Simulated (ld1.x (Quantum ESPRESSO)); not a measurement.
# Pseudopotential generation for Tm: ultrasoft, PBEsol

Task: generate the file, and judge it by its errors in other configurations, its logarithmic derivatives, its ghosts and its cutoff.

Program: ld1.x (Quantum ESPRESSO) 7.5. Reference atom: PBEsol, scalar-relativistic, spherical and spin-unpolarised. All values are calculated.

### Step 1. Settings

Typed settings, in words:

| Quantity | Value |
| --- | --- |
| element | thulium (Tm, Z = 69) |
| type | ultrasoft |
| frozen core | [Kr] 4d10 |
| valence charge | 23 |
| reference configuration | 4f13 5s2 5p6 5d0 6s1.75 6p0.25 |
| partial waves | 5s (bound): rcut 1.75, rcutus 2.40 bohr; 6s (bound): rcut 1.75, rcutus 2.40 bohr; 5p (bound): rcut 1.95, rcutus 2.25 bohr; 6p (bound): rcut 1.95, rcutus 2.25 bohr; 5d (bound, empty): rcut 2.50, rcutus 2.80 bohr; 5d channel at 1.7 Ry: rcut 2.50, rcutus 2.80 bohr; 4f (bound): rcut 0.45, rcutus 0.60 bohr; 4f channel at 0.15 Ry: rcut 0.45, rcutus 0.60 bohr |
| local potential | all-electron potential smoothed inside 1.85 bohr (lloc = -1) |
| core correction | not asked for |
| augmentation charge | built from norm-conserving waves at rcut, not smoothed further |

An earlier all-electron run gives the scale for the radii.

All-electron outer shells of the reference configuration (PBEsol, scalar-relativistic, ld1.x):

```csv
shell,level (eV),outermost node (bohr),outermost maximum (bohr)
4p,-326.37,0.26,0.49
4d,-171.88,0.24,0.50
5s,-53.84,0.59,1.10
5p,-27.35,0.64,1.26
6s,-4.13,1.49,3.29
4f,-3.54,–,0.50
6p,-1.29,1.84,4.67
5d,-1.08,0.72,2.07
```

### Step 2. Generation

Contents of Tm.in:

```
 &input
   title='Tm', zed=69., rel=1, dft='PBESOL', iswitch=3,
   config='[Xe] 4f13 5d0 6s1.75 6p0.25',
   nld=4, rlderiv=3.05, eminld=-6.0, emaxld=5.0, deld=0.02
 /
 &inputp
   pseudotype=3, tm=.true., lloc=-1, rcloc=1.85,
   nlcc=.false.,
   file_pseudopw='Tm.UPF', file_wfcaegen='ae.wfc', file_wfcncgen='nc.wfc', file_beta='beta', file_chi='chi', file_wfcusgen='us.wfc'
 /
8
5S  1  0   2.00   0.00  1.75  2.40  0.0
6S  2  0   1.75   0.00  1.75  2.40  0.0
5P  2  1   6.00   0.00  1.95  2.25  0.0
6P  3  1   0.25   0.00  1.95  2.25  0.0
5D  3  2   0.00   0.00  2.50  2.80  0.0
5D  3  2   0.00   1.70  2.50  2.80  0.0
4F  4  3  13.00   0.00  0.45  0.60  0.0
4F  4  3   0.00   0.15  0.45  0.60  0.0
 &test
   configts(1)='4f13 5s2 5p6 5d0 6s1.75 6p0.25'
 /
```

Command:

```console
$ ld1.x < Tm.in > Tm.out
```

What the program wrote to Tm.out (without the banner and most projector matrices):

```text
     Program LD1 v.7.5
     --------------------------- All-electron run ----------------------------

     Tm
     scalar relativistic calculation

     atomic number is 69.00
     dft =PBESOL   lsd =0 sic =0 latt =0  beta=0.20 tr2=1.0E-14
     Exchange-correlation= PBESOL
                           (   1   4  10   8   0   0   0)
     mesh =1269 r(mesh) = 101.07810 a.u. xmin = -7.00 dx = 0.01250
     1 Ry =  13.60569312 eV, c = 137.03599908

     n l     nl                  e(Ry)          e(Ha)          e(eV)
     1 0     1S 1( 2.00)     -4356.1937     -2178.0969    -59269.0350
     2 0     2S 1( 2.00)      -735.0011      -367.5006    -10000.2000
     2 1     2P 1( 6.00)      -648.9976      -324.4988     -8830.0620
     3 0     3S 1( 2.00)      -165.1930       -82.5965     -2247.5654
     3 1     3P 1( 6.00)      -139.1559       -69.5779     -1893.3120
     4 0     4S 1( 2.00)       -32.5434       -16.2717      -442.7760
     4 1     4P 1( 6.00)       -23.9880       -11.9940      -326.3732
     3 2     3D 1(10.00)      -107.0112       -53.5056     -1455.9613
     5 0     5S 1( 2.00)        -3.9572        -1.9786       -53.8408
     5 1     5P 1( 6.00)        -2.0104        -1.0052       -27.3528
     4 2     4D 1(10.00)       -12.6329        -6.3165      -171.8799
     4 3     4F 1(13.00)        -0.2603        -0.1302        -3.5418
     5 2     5D 1( 0.00)        -0.0797        -0.0399        -1.0844
     6 0     6S 1( 1.75)        -0.3034        -0.1517        -4.1279
     6 1     6P 1( 0.25)        -0.0950        -0.0475        -1.2922

     final scf error:  3.0E-15 reached in  28 iterations

     Etot =  -27126.335116 Ry,  -13563.167558 Ha, -369072.591140 eV

     Ekin =   29486.326024 Ry,   14743.163012 Ha,  401181.903208 eV
     Encl =  -66684.120111 Ry,  -33342.060056 Ha, -907283.674409 eV
     Eh   =   10633.136800 Ry,    5316.568400 Ha,  144671.196233 eV
     Exc  =    -561.677829 Ry,    -280.838914 Ha,   -7642.016172 eV

     normalization and overlap integrals

     s(1S/1S) =  1.000000  <r> =   0.0200  <r2> =    0.0005  r(max) =   0.0126
     s(2S/2S) =  1.000000  <r> =   0.0849  <r2> =    0.0085  r(max) =   0.0718
     s(2P/2P) =  1.000000  <r> =   0.0754  <r2> =    0.0069  r(max) =   0.0588
     s(3S/3S) =  1.000000  <r> =   0.2210  <r2> =    0.0558  r(max) =   0.2026
     s(3P/3P) =  1.000000  <r> =   0.2204  <r2> =    0.0563  r(max) =   0.2001
     s(4S/4S) =  1.000000  <r> =   0.4979  <r2> =    0.2800  r(max) =   0.4623
     s(4P/4P) =  1.000000  <r> =   0.5286  <r2> =    0.3180  r(max) =   0.4860
     s(3D/3D) =  1.000000  <r> =   0.1999  <r2> =    0.0469  r(max) =   0.1638
     s(5S/5S) =  1.000000  <r> =   1.2300  <r2> =    1.7064  r(max) =   1.0952
     s(5P/5P) =  1.000000  <r> =   1.4726  <r2> =    2.4784  r(max) =   1.2566
     s(4D/4D) =  1.000000  <r> =   0.5718  <r2> =    0.3798  r(max) =   0.4983
     s(4F/4F) =  1.000001  <r> =   0.8102  <r2> =    0.9243  r(max) =   0.4983
     s(5D/5D) =  1.000000  <r> =   3.5917  <r2> =   16.9919  r(max) =   2.0717
     s(6S/6S) =  1.000000  <r> =   3.9311  <r2> =   17.6422  r(max) =   3.2900
     s(6P/6P) =  1.000000  <r> =   5.7512  <r2> =   38.4439  r(max) =   4.6688

     ------------------------ End of All-electron run ------------------------

     --------------------- Generating US pseudopotential ---------------------

      Generating local potential from pseudized AE potential:
      Matching radius rcloc =   1.8500

      Local pseudo, rcloc= 1.851 Estimated cut-off energy=     7.30 Ry

      Wfc   5S  rcut= 1.761  Using Troullier-Martins method
      Wfc-us  5S rcutus= 2.377  Estimated cut-off energy=    10.17 Ry

      Wfc   6S  rcut= 1.761  Using Troullier-Martins method
      Wfc-us  6S rcutus= 2.377  Estimated cut-off energy=    20.74 Ry

      Wfc   5P  rcut= 1.946  Using Troullier-Martins method
      Wfc-us  5P rcutus= 2.261  Estimated cut-off energy=    16.54 Ry

      Wfc   6P  rcut= 1.946  Using Troullier-Martins method
      Wfc-us  6P rcutus= 2.261  Estimated cut-off energy=    30.24 Ry

      Wfc   5D  rcut= 2.499  Using Troullier-Martins method
      Wfc-us  5D rcutus= 2.832  Estimated cut-off energy=    14.03 Ry

      Wfc   5D  rcut= 2.499  Using Troullier-Martins method
      Wfc-us  5D rcutus= 2.832  Estimated cut-off energy=    26.29 Ry

      Wfc   4F  rcut= 0.445  Using Troullier-Martins method
      Wfc-us  4F rcutus= 0.601  Estimated cut-off energy=   425.89 Ry

      Wfc   4F  rcut= 0.445  Using Troullier-Martins method
      Wfc-us  4F rcutus= 0.601  Estimated cut-off energy=   427.01 Ry

     ------------------- End of pseudopotential generation -------------------

     [... the all-electron block is printed once more ...]


     Computing logarithmic derivative in   3.03334
     Message from routine run_pseudo:
     Warning: convergence not achieved
     Computing logarithmic derivative in   3.03334
     Computing the partial wave expansion
     R is outside the sphere for l=    0 j= 0.00
     R is outside the sphere for l=    0 j= 0.00
     R is outside the sphere for l=    1 j= 0.00
     R is outside the sphere for l=    1 j= 0.00
     R is outside the sphere for l=    2 j= 0.00
     R is outside the sphere for l=    2 j= 0.00
     R is outside the sphere for l=    3 j= 0.00
     R is outside the sphere for l=    3 j= 0.00

     ---------------------- Testing the pseudopotential ----------------------

     Tm
     scalar relativistic calculation

     atomic number is 69.00   valence charge is 23.00
     dft =PBESOL   lsd =0 sic =0 latt =0  beta=0.20 tr2=1.0E-14
     mesh =1269 r(mesh) = 101.07810 xmin = -7.00 dx = 0.01250

     n l     nl             e AE (Ry)        e PS (Ry)    De AE-PS (Ry)
     4 3     4F   1(13.00)       -0.26032       -0.37156        0.11124  !
     1 0     5S   1( 2.00)       -3.95723       -4.05333        0.09610  !
     2 1     5P   1( 6.00)       -2.01039       -2.10274        0.09235  !
     3 2     5D   1( 0.00)       -0.07970       -0.10361        0.02391  !
     2 0     6S   1( 1.75)       -0.30339       -0.26936       -0.03403  !
     3 1     6P   1( 0.25)       -0.09497       -0.10561        0.01064  !

     eps = 8.6E-12  iter =201

     Etot =  -27126.335116 Ry,  -13563.167558 Ha, -369072.591140 eV
     Etotps =  -436.057161 Ry,    -218.028581 Ha,   -5932.859919 eV

     Ekin =     484.668142 Ry,     242.334071 Ha,    6594.246005 eV
     Encl =    -969.451047 Ry,    -484.725524 Ha,  -13190.053449 eV
     Ehrt =     422.453617 Ry,     211.226809 Ha,    5747.774276 eV
     Ecxc =     -39.850872 Ry,     -19.925436 Ha,    -542.198734 eV
     Epseu=    -333.877001 Ry,    -166.938501 Ha,   -4542.628016 eV

     ---------------------- End of pseudopotential test ----------------------
```

Wall time 5.3 s (1 thread of Neoverse-V2, shared host). (Generation and the later configuration tests together.)

All-electron and pseudo partial waves u(r) = r·R(r), from the program's wave files:

| r (bohr) | 6s AE | 6s PS | 5d AE | 5d PS |
| --- | --- | --- | --- | --- |
| 0.140 | 0.0912 | 0.2291 | 0.1235 | 0.0007 |
| 0.280 | -0.0558 | 0.4341 | -0.0779 | 0.0053 |
| 0.420 | -0.1469 | 0.5942 | -0.1946 | 0.0173 |
| 0.560 | -0.0204 | 0.6949 | -0.1415 | 0.0391 |
| 0.700 | 0.1354 | 0.7296 | -0.0164 | 0.0718 |
| 0.840 | 0.2293 | 0.7001 | 0.1164 | 0.1151 |
| 0.980 | 0.2505 | 0.6157 | 0.2317 | 0.1671 |
| 1.120 | 0.2160 | 0.4910 | 0.3232 | 0.2250 |
| 1.260 | 0.1466 | 0.3432 | 0.3921 | 0.2850 |
| 1.400 | 0.0594 | 0.1891 | 0.4419 | 0.3432 |
| 1.540 | -0.0335 | 0.0429 | 0.4763 | 0.3961 |
| 1.680 | -0.1243 | -0.0861 | 0.4988 | 0.4405 |
| 1.820 | -0.2084 | -0.1936 | 0.5122 | 0.4747 |
| 1.960 | -0.2834 | -0.2798 | 0.5187 | 0.4980 |
| 2.100 | -0.3483 | -0.3482 | 0.5202 | 0.5110 |
| 2.240 | -0.4030 | -0.4032 | 0.5180 | 0.5154 |
| 2.380 | -0.4481 | -0.4481 | 0.5132 | 0.5132 |
| 2.520 | -0.4842 | -0.4842 | 0.5066 | 0.5071 |
| 2.660 | -0.5124 | -0.5124 | 0.4988 | 0.4989 |
| 2.800 | -0.5335 | -0.5335 | 0.4902 | 0.4902 |
| 2.940 | -0.5484 | -0.5484 | 0.4810 | 0.4810 |
| 3.080 | -0.5577 | -0.5577 | 0.4715 | 0.4715 |
| 3.220 | -0.5623 | -0.5623 | 0.4617 | 0.4617 |
| 3.360 | -0.5627 | -0.5627 | 0.4517 | 0.4517 |
| 3.500 | -0.5595 | -0.5595 | 0.4415 | 0.4415 |
| 3.640 | -0.5531 | -0.5531 | 0.4311 | 0.4311 |

(Continued in part 2 of 2.)
